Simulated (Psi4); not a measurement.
**GeClF (SMILES [F][Ge][Cl]): MP3/def2-TZVP**

What is the vertical singlet–triplet gap of GeClF at MP3/def2-TZVP? The job is set up through a QCSchema input.

The results are computed with Psi4 1.11.

2 further runs of the same task are left out: 2 set aside as unsound or not needed. Runs told in other sessions of the task aren't counted.

## 1. The system as given

GeClF has 3 atoms, charge 0, and is taken as a singlet. SMILES: `[F][Ge][Cl]`. The shape is that of a PBE0-D4/def2-TZVP optimisation.

Bond lengths: F1–Ge2 1.748 Å, Ge2–Cl3 2.180 Å. Angles: F1–Ge2–Cl3 98.3°.

## 2. A single-point energy at MP3/def2-TZVP

The input, input.json:

```json
{
 "schema_name": "qcschema_input",
 "schema_version": 1,
 "molecule": {
  "schema_name": "qcschema_molecule",
  "schema_version": 2,
  "symbols": ["F", "Ge", "Cl"],
  "geometry": [0.20862576, 2.68095445, 0.38966153, -1.44148309, 0.06727425, -0.77535463, 1.21244828, -2.87068296, 0.36093769],
  "molecular_charge": 0,
  "molecular_multiplicity": 1,
  "fix_symmetry": "c1"
 },
 "driver": "energy",
 "model": {
  "method": "mp3",
  "basis": "def2-TZVP"
 },
 "keywords": {
  "puream": true,
  "e_convergence": 1e-09,
  "d_convergence": 1e-08,
  "scf_type": "pk",
  "num_frozen_docc": 15,
  "mp_type": "conv"
 }
}
```

The run is started by

```sh
$ psi4 --qcschema input.json -n 1 --memory 2200MB
```

stdout:

```text
[...]
  Running in c1 symmetry.
[...]
  Nuclear repulsion =  246.377351970160703
[...]
  Multiplicity = 1
[...]
  Nalpha       = 29
  Nbeta        = 29
[...]
    Number of basis functions: 116
[...]
   @RHF iter   1: -2633.40401721788248   -3.62557e+00   2.25201e-02 ADIIS/DIIS
[...]
   @RHF iter  12: -2634.44803396612269   -2.36469e-11   9.19322e-09 DIIS
[...]
    Orbital Energies [Eh]
    ---------------------
    Doubly Occupied:
       1A   -405.308865     2A   -104.827343     3A    -52.212797
       4A    -46.300231     5A    -46.299112     6A    -46.298389
       7A    -26.271290     8A    -10.556594     9A     -8.022962
      10A     -8.022183    11A     -8.022008    12A     -7.257042
      13A     -5.231972    14A     -5.228248    15A     -5.225534
      16A     -1.714530    17A     -1.705538    18A     -1.705385
      19A     -1.701927    20A     -1.697397    21A     -1.544300
      22A     -1.087968    23A     -0.732939    24A     -0.643662
      25A     -0.634080    26A     -0.576847    27A     -0.474125
      28A     -0.471433    29A     -0.404180
[...]
  @RHF Final Energy: -2634.44803396612269
   => Energetics <=
    Nuclear Repulsion Energy =            246.3773519701607029
    One-Electron Energy =               -4161.2930056478644474
    Two-Electron Energy =                1280.4676197115807099
    Total Energy =                      -2634.4480339661231483
[...]
 Multipole Moments:
 ------------------------------------------------------------------------------------
     Multipole            Electronic (a.u.)      Nuclear  (a.u.)        Total (a.u.)
 ------------------------------------------------------------------------------------
 L = 1.  Multiply by 2.5417464519 to convert [e a0] to [Debye]
 Dipole X            :         -5.0180501            4.0496531           -0.9683970
 Dipole Y            :          2.2669875           -2.3583850           -0.0913975
 Dipole Z            :          0.0000000           -0.0000000            0.0000000
 Magnitude           :                                                    0.9727005
[...]
	SCS-MP2 Total Energy (a.u.)        : -2635.08067172871233
	SOS-MP2 Total Energy (a.u.)        : -2635.06715495445951
[...]
	SOS-PI-MP2 Total Energy (a.u.)     : -2635.11477964586993
[...]
	MP2 Total Energy (a.u.)            : -2635.10770527721797
[...]
	SCS-MP3 Total Energy (a.u.)        : -2635.08193599428978
[...]
	MP3 Total Energy (a.u.)            : -2635.11276233952731
[...]
```

The result, in JSON:

```text
{
 "driver": "energy",
 "model": {
  "method": "mp3",
  "basis": "def2-TZVP"
 },
 "success": true,
 "return_result": -2635.1127623395273,
 "properties": {
  "calcinfo_nbasis": 116,
  "calcinfo_nmo": 116,
  "calcinfo_nalpha": 29,
  "calcinfo_nbeta": 29,
  "calcinfo_natom": 3,
  "nuclear_repulsion_energy": 246.3773519701607,
  "return_energy": -2635.1127623395273,
  "scf_one_electron_energy": -4161.293005647864,
  "scf_two_electron_energy": 1280.4676197115807,
  "scf_dipole_moment": [-0.9683970264419788, -0.09139750619984177, 2.4572433668978383e-15],
  "scf_total_energy": -2634.4480339661227,
  "scf_iterations": 12,
  "mp2_same_spin_correlation_energy": -0.18342439699012103,
  "mp2_opposite_spin_correlation_energy": -0.47624691410528797,
  "mp2_singles_energy": 0.0,
  "mp2_doubles_energy": -0.659671311095409,
  "mp2_correlation_energy": -0.6596713110952805,
  "mp2_total_energy": -2635.107705277218
 }
}
```

Run time: 21 s. Hardware: 1 thread of Intel Xeon Platinum 8259CL at 2.50GHz (Skylake/Cascade Lake), shared host; peak memory 1.3 GiB.

## 3. The triplet, same level

input.json, as its differences from that of step 2:

```diff
@@ -9,4 +9,6 @@
   "molecular_charge": 0,
-  "molecular_multiplicity": 1,
-  "fix_symmetry": "c1"
+  "molecular_multiplicity": 3,
+  "fix_symmetry": "c1",
+  "fix_com": true,
+  "fix_orientation": true
  },
@@ -18,2 +20,3 @@
  "keywords": {
+  "reference": "uhf",
   "puream": true,
@@ -23,2 +26,3 @@
   "num_frozen_docc": 15,
+  "maxiter": 100,
   "mp_type": "conv"
```

The run is started by

```sh
$ psi4 --qcschema input.json -n 1 --memory 2200MB
```

stdout:

```text
[...]
  Running in c1 symmetry.
[...]
  Nuclear repulsion =  246.377351970160703
[...]
  Multiplicity = 3
[...]
  Nalpha       = 30
  Nbeta        = 28
[...]
    Number of basis functions: 116
[...]
   @UHF iter   1: -2633.04287550960589   -3.26443e+00   2.33775e-02 ADIIS/DIIS
[...]
   @UHF iter  19: -2634.35838907270045   -6.82121e-12   9.60118e-09 DIIS
[...]
   @S^2 Observed:                2.010495963E+00
[...]
    Orbital Energies [Eh]
    ---------------------
    Alpha Occupied:
       1A   -405.322311     2A   -104.850956     3A    -52.225122
       4A    -46.314385     5A    -46.312545     6A    -46.311311
       7A    -26.281379     8A    -10.578393     9A     -8.049291
      10A     -8.044070    11A     -8.042901    12A     -7.273740
      13A     -5.250411    14A     -5.247569    15A     -5.243393
      16A     -1.730876    17A     -1.719199    18A     -1.717913
      19A     -1.717908    20A     -1.716144    21A     -1.557237
      22A     -1.111843    23A     -0.767022    24A     -0.658827
      25A     -0.652790    26A     -0.614147    27A     -0.501959
      28A     -0.493070    29A     -0.478154    30A     -0.312694
    Alpha Virtual:
[...]
  @UHF Final Energy: -2634.35838907270045
   => Energetics <=
    Nuclear Repulsion Energy =            246.3773519701607029
    One-Electron Energy =               -4160.4793915111713432
    Two-Electron Energy =                1279.7436504683103067
    Total Energy =                      -2634.3583890727004473
  UHF NO Occupations:
  HONO-2 :   28  A 1.9966253
  HONO-1 :   29  A 1.0000000
  HONO-0 :   30  A 1.0000000
  LUNO+0 :   31  A 0.0033747
  LUNO+1 :   32  A 0.0006563
[...]
 Multipole Moments:
 ------------------------------------------------------------------------------------
     Multipole            Electronic (a.u.)      Nuclear  (a.u.)        Total (a.u.)
 ------------------------------------------------------------------------------------
 L = 1.  Multiply by 2.5417464519 to convert [e a0] to [Debye]
 Dipole X            :         22.6868660          -23.6382063           -0.9513403
 Dipole Y            :         22.3071820          -22.5202443           -0.2130623
 Dipole Z            :         14.6303835          -15.1684537           -0.5380701
 Magnitude           :                                                    1.1135364
[...]
	SCS-MP2 Total Energy (a.u.)        : -2634.96150204147261
	SOS-MP2 Total Energy (a.u.)        : -2634.94593609202775
[...]
	SOS-PI-MP2 Total Energy (a.u.)     : -2634.99113201659111
[...]
	MP2 Total Energy (a.u.)            : -2634.99263394036279
[...]
	SCS-MP3 Total Energy (a.u.)        : -2634.96261369776721
[...]
	MP3 Total Energy (a.u.)            : -2634.99708056554073
[...]
```

The result, in JSON:

```text
{
 "driver": "energy",
 "model": {
  "method": "mp3",
  "basis": "def2-TZVP"
 },
 "success": true,
 "return_result": -2634.9970805655407,
 "properties": {
  "calcinfo_nbasis": 116,
  "calcinfo_nmo": 116,
  "calcinfo_nalpha": 30,
  "calcinfo_nbeta": 28,
  "calcinfo_natom": 3,
  "nuclear_repulsion_energy": 246.3773519701607,
  "return_energy": -2634.9970805655407,
  "scf_one_electron_energy": -4160.479391511171,
  "scf_two_electron_energy": 1279.7436504683103,
  "scf_dipole_moment": [-0.9513402809854945, -0.2130622820215038, -0.5380701350683648],
  "scf_total_energy": -2634.3583890727004,
  "scf_iterations": 19,
  "mp2_same_spin_correlation_energy": -0.18228562202604282,
  "mp2_opposite_spin_correlation_energy": -0.45195924563634077,
  "mp2_singles_energy": 0.0,
  "mp2_doubles_energy": -0.6342448676623836,
  "mp2_correlation_energy": -0.6342448676623462,
  "mp2_total_energy": -2634.992633940363
 }
}
```

Run time: 44 s. Hardware: 1 thread of Intel Xeon Platinum 8259CL at 2.50GHz (Skylake/Cascade Lake), shared host; peak memory 1.3 GiB.

## 4. Results

Level: MP3/def2-TZVP, 15 core orbitals frozen.

| quantity | value |
| --- | --- |
| singlet: total energy | -2635.11276 Eh |
| singlet: HOMO energy (Hartree–Fock orbitals) | -11.00 eV |
| singlet: LUMO energy (Hartree–Fock orbitals) | 0.20 eV |
| singlet: HOMO–LUMO gap (Hartree–Fock orbitals) | 11.20 eV |
| singlet: correlation energy (15 core orbitals frozen) | -664.7 mEh |
| triplet: total energy | -2634.99708 Eh |
| triplet: HOMO energy (Hartree–Fock orbitals) (highest over α and β) | -8.51 eV |
| triplet: LUMO energy (Hartree–Fock orbitals) (lowest over α and β) | -1.87 eV |
| triplet: correlation energy (15 core orbitals frozen) | -638.7 mEh |
| triplet: ⟨S²⟩ of the reference determinant | 2.010 |
| vertical energy of the triplet above the singlet | 3.148 eV |

**Reading.** At this shape the triplet lies 3.15 eV (304 kJ/mol) above the singlet.
